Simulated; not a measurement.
# C2H3ClSi: energies of removing a hydrogen in Python

The task is energies of removing a hydrogen, for C2H3ClSi.

Computed with an electronic-structure code through its Python package. Level of theory: CAM-B3LYP/aug-cc-pVDZ.

### Step 1. The system

Bond lengths: Cl1–C2 1.652 Å, C2–C3 1.279 Å, C2–Si4 1.760 Å, C3–Si4 1.719 Å, C3–H5 1.096 Å, Si4–H6 1.510 Å, Si4–H7 1.459 Å. Angles: Cl1–C2–C3 134.4°, Cl1–C2–Si4 158.8°, C3–C2–Si4 66.8°, C2–C3–Si4 70.1°, C2–C3–H5 141.4°, Si4–C3–H5 148.4°, C2–Si4–C3 43.1°, C2–Si4–H6 119.1°, C2–Si4–H7 121.3°, C3–Si4–H6 111.4°, C3–Si4–H7 112.7°, H6–Si4–H7 119.6°.

The script holds or builds the structure itself.

### Step 2. Script

bde.py reads:

```python
"""Cost of removing each kind of hydrogen from C2H3ClSi, fragments frozen."""

import dft as az
from ase import Atoms

BASIS_SET = "aug-cc-pVDZ"
FUNCTIONAL = "cam_b3lyp"


def energy(molecule, charge=0, unpaired=0):
    calc = molecule.calculation().basis(gaussian=BASIS_SET).functional(FUNCTIONAL)
    if charge:
        calc = calc.charge(charge)
    if unpaired:
        calc = calc.spin("collinear", total=unpaired)
    report = calc.run(threads=1, pin="off").report
    if report["published_state_doubts"]:
        print("  doubts:", report["published_state_doubts"])
    return report["free_energy_ev"]

def without(molecule, index):
    rest = az.Crystal.molecule()
    for i, site in enumerate(molecule.cartesian_sites):
        if i != index:
            rest = rest.atom(site.symbol, site.position_ang)
    return rest


def main() -> None:
    atoms = Atoms(["Cl", "C", "C", "Si", "H", "H", "H"], positions=[
        (-1.102, -2.3048, 0.4381),
        (-0.4321, -0.823, 0.1476),
        (0.701, -0.2887, 0.4031),
        (-0.281, 0.8157, -0.4756),
        (1.6673, -0.5121, 0.8707),
        (-0.7176, 1.9728, 0.3901),
        (0.2256, 1.0721, -1.8197),
    ])
    molecule = az.Crystal.molecule_from_ase(atoms)

    whole = energy(molecule, 0)
    hydrogen = energy(az.Crystal.molecule().atom("H", (0, 0, 0)), 0, 1)
    print(f"E(molecule) = {whole:.5f} eV, E(H) = {hydrogen:.5f} eV")
    for index in [4, 6]:
        radical = energy(without(molecule, index), 0, 1)
        print(f"H{index}: homolysis {96.485332 * (radical + hydrogen - whole):.1f} kJ/mol")


if __name__ == "__main__":
    main()
```

### Step 3. What the engine is handed

The engine receives this input (first run):

```yaml
crystal:
  periodic: [false, false, false]
  atoms:
    - { symbol: Cl, position_ang: [-1.102, -2.3048, 0.4381] }
    - { symbol: C, position_ang: [-0.4321, -0.823, 0.1476] }
    - { symbol: C, position_ang: [0.701, -0.2887, 0.4031] }
    - { symbol: Si, position_ang: [-0.281, 0.8157, -0.4756] }
    - { symbol: H, position_ang: [1.6673, -0.5121, 0.8707] }
    - { symbol: H, position_ang: [-0.7176, 1.9728, 0.3901] }
    - { symbol: H, position_ang: [0.2256, 1.0721, -1.8197] }
basis:
  gaussian:
    orbitals: aug-cc-pVDZ
hamiltonian:
  xc: cam_b3lyp
```

### Step 4. The run

Started as:

```bash
> python bde.py
```

Output:

```text
E(molecule) = -22519.70760 eV, E(H) = -13.55985 eV
H4: homolysis 466.0 kJ/mol
H6: homolysis 365.3 kJ/mol
```

It took 36 s on 1 thread of Arm Neoverse V1, shared host; peak memory 0.51 GiB.

### Step 5. What changed from run to run

The engine's inputs for the other runs:

Run 2, against run 1:

```diff
@@ -4,7 +4 @@
-    - { symbol: Cl, position_ang: [-1.102, -2.3048, 0.4381] }
-    - { symbol: C, position_ang: [-0.4321, -0.823, 0.1476] }
-    - { symbol: C, position_ang: [0.701, -0.2887, 0.4031] }
-    - { symbol: Si, position_ang: [-0.281, 0.8157, -0.4756] }
-    - { symbol: H, position_ang: [1.6673, -0.5121, 0.8707] }
-    - { symbol: H, position_ang: [-0.7176, 1.9728, 0.3901] }
-    - { symbol: H, position_ang: [0.2256, 1.0721, -1.8197] }
+    - { symbol: H, position_ang: [0.0, 0.0, 0.0] }
@@ -15,0 +10,3 @@
+magnetization:
+  spin_polarized: true
+  initial_magnetization: 1.0
```

Run 3, against run 1:

```diff
@@ -8 +7,0 @@
-    - { symbol: H, position_ang: [1.6673, -0.5121, 0.8707] }
@@ -15,0 +15,3 @@
+magnetization:
+  spin_polarized: true
+  initial_magnetization: 1.0
```

Run 4, against run 1:

```diff
@@ -10 +9,0 @@
-    - { symbol: H, position_ang: [0.2256, 1.0721, -1.8197] }
@@ -15,0 +15,3 @@
+magnetization:
+  spin_polarized: true
+  initial_magnetization: 1.0
```

### Step 6. What the script built

Run 4 starts from these 6 atoms:

```xyz
6

Cl   -1.102   -2.305    0.438
C    -0.432   -0.823    0.148
C     0.701   -0.289    0.403
Si   -0.281    0.816   -0.476
H     1.667   -0.512    0.871
H    -0.718    1.973    0.390
```

### Step 7. What each run gave

The 4 runs, in the order started:

```csv
run,system,unpaired or total moment,energy (eV),<S²>,SCF cycles,CPU time (s)
1,C2H3ClSi,not set,-22519.7076,0.00,17,7.3
2,H,1,-13.5598,0.75,10,0.11
3,C2H2ClSi,1,-22501.3182,0.76,22,14
4,C2H2ClSi,1,-22502.3621,0.75,20,14
```

Totals carry meaning only in balanced differences at one level of theory.

### Step 8. Results

| quantity | value |
| --- | --- |
| weakest bond to hydrogen among those tried (homolysis) | H6 (counted from 0), 365.3 kJ/mol |
| runs compared | 4 |

Atoms are numbered as in the script, from 0. The fragments aren't relaxed and zero-point energy is left out, so these aren't bond dissociation enthalpies. All 4 runs converged (10 to 22 cycles). The geometry is a force-field or estimated start, not a minimum of this method, and the basis set is short of its limit. All parts are taken at fixed geometry, without zero-point energy.
